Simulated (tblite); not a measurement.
**C2H4NSb (SMILES C=C=[N][SbH2]): GFN1-xTB**

What is the vertical singlet–triplet gap of C2H4NSb at GFN1-xTB? 

The calculation is run with tblite 0.8.0.

4 further runs of the same task are left out: 4 set aside as unsound or not needed.

**1. Starting point**

C2H4NSb: 8 atoms, total charge 0, spin state singlet. As SMILES, `C=C=[N][SbH2]`. The shape comes from a force field and isn't a relaxed structure. This is one conformer, not always the lowest.

Bond lengths: C1–C2 1.252 Å, C2–N3 1.260 Å, N3–Sb4 2.010 Å, C1–H5 1.079 Å, C1–H6 1.143 Å, Sb4–H7 1.745 Å, Sb4–H8 1.735 Å. Angles: C1–C2–N3 179.3°, C2–N3–Sb4 122.8°, C2–C1–H5 124.5°, C2–C1–H6 120.4°, N3–Sb4–H7 93.4°, N3–Sb4–H8 94.0°, H5–C1–H6 114.9°, H7–Sb4–H8 94.2°.

**2. The energy at GFN1-xTB**

Contents of start.xyz:

```xyz
8

C      0.143200     1.990600     0.054200
C      0.364500     0.762800    -0.054300
N      0.601400    -0.470500    -0.160500
Sb    -0.809100    -1.877600     0.106600
H      0.880400     2.761700    -0.107800
H     -0.916200     2.371800     0.253100
H     -0.342100    -2.764700    -1.322000
H      0.170100    -2.831200     1.174900
```

Contents of xtb_job.py:

```python
import json
import numpy as np
from ase.io import read
from tblite.ase import TBLite
from ase.units import Hartree
from ase.units import Debye

molecule = read("start.xyz")
start = molecule.get_positions()

molecule.calc = TBLite(
    method="GFN1-xTB",
    charge=0,
    accuracy=0.1,
    max_iterations=80,
    spin_polarization=1.0,
    verbosity=0,
)
print(f"Potential energy: {molecule.get_potential_energy() / Hartree:.6f} Eh")
print(f"Dipole: {np.linalg.norm(molecule.get_dipole_moment()) / Debye:.4f} D")
print("Charges:", np.round(molecule.get_charges(), 4))
json.dump(dict(energy=molecule.get_potential_energy(), forces=molecule.get_forces().tolist(), dipole=molecule.get_dipole_moment().tolist(), charges=molecule.get_charges().tolist(),
               symbols=molecule.get_chemical_symbols(), start=start.tolist(), final=molecule.positions.tolist()), open("results.json", "w"))
```

Run with:

```bash
$ python xtb_job.py
```

Output:

```text
Potential energy: -12.008192 Eh
Dipole: 3.8132 D
Charges: [-0.2504  0.2583 -0.3957  0.3673  0.0729  0.0656 -0.0599 -0.0581]
```

Run time: 0.58 s. Hardware: 1 thread of Arm Neoverse V1, shared host.

**3. The triplet, same level**

start.xyz is that of step 2.

Contents of script.py:

```python
import json
import numpy as np
from ase.io import read
from tblite.ase import TBLite
from ase.units import kcal, mol as mol_
from ase.units import Debye

system = read("start.xyz")
start = system.get_positions()

system.calc = TBLite(
    method="GFN1-xTB",
    multiplicity=3,
    accuracy=0.1,
    max_iterations=80,
    spin_polarization=1.0,
    verbosity=0,
)
print(f"Energy: {system.get_potential_energy() / (kcal / mol_):.6f} kcal/mol")
print(f"Dipole: {np.linalg.norm(system.get_dipole_moment()) / Debye:.4f} D")
print("Charges:", np.round(system.get_charges(), 4))
json.dump(dict(energy=system.get_potential_energy(), forces=system.get_forces().tolist(), dipole=system.get_dipole_moment().tolist(), charges=system.get_charges().tolist(),
               symbols=system.get_chemical_symbols(), start=start.tolist(), final=system.positions.tolist()), open("results.json", "w"))
```

Run with:

```bash
$ python script.py
```

Output:

```text
Energy: -7478.057918 kcal/mol
Dipole: 3.6032 D
Charges: [-0.0259  0.066  -0.276   0.3055  0.0389  0.0248 -0.0679 -0.0654]
```

Wall time 0.58 s (1 thread of Arm Neoverse V1, shared host).

**4. Outcome**

Level: GFN1-xTB.

```
                                        quantity         value
                           singlet: total energy  -12.00819 Eh
                          singlet: dipole moment        3.81 D
               singlet: largest force on an atom    6.769 eV/Å
                           triplet: total energy  -11.91704 Eh
                          triplet: dipole moment        3.60 D
               triplet: largest force on an atom    5.997 eV/Å
vertical energy of the triplet above the singlet      2.480 eV
```

**Reading.** At this shape the triplet lies 2.48 eV (239 kJ/mol) above the singlet. 
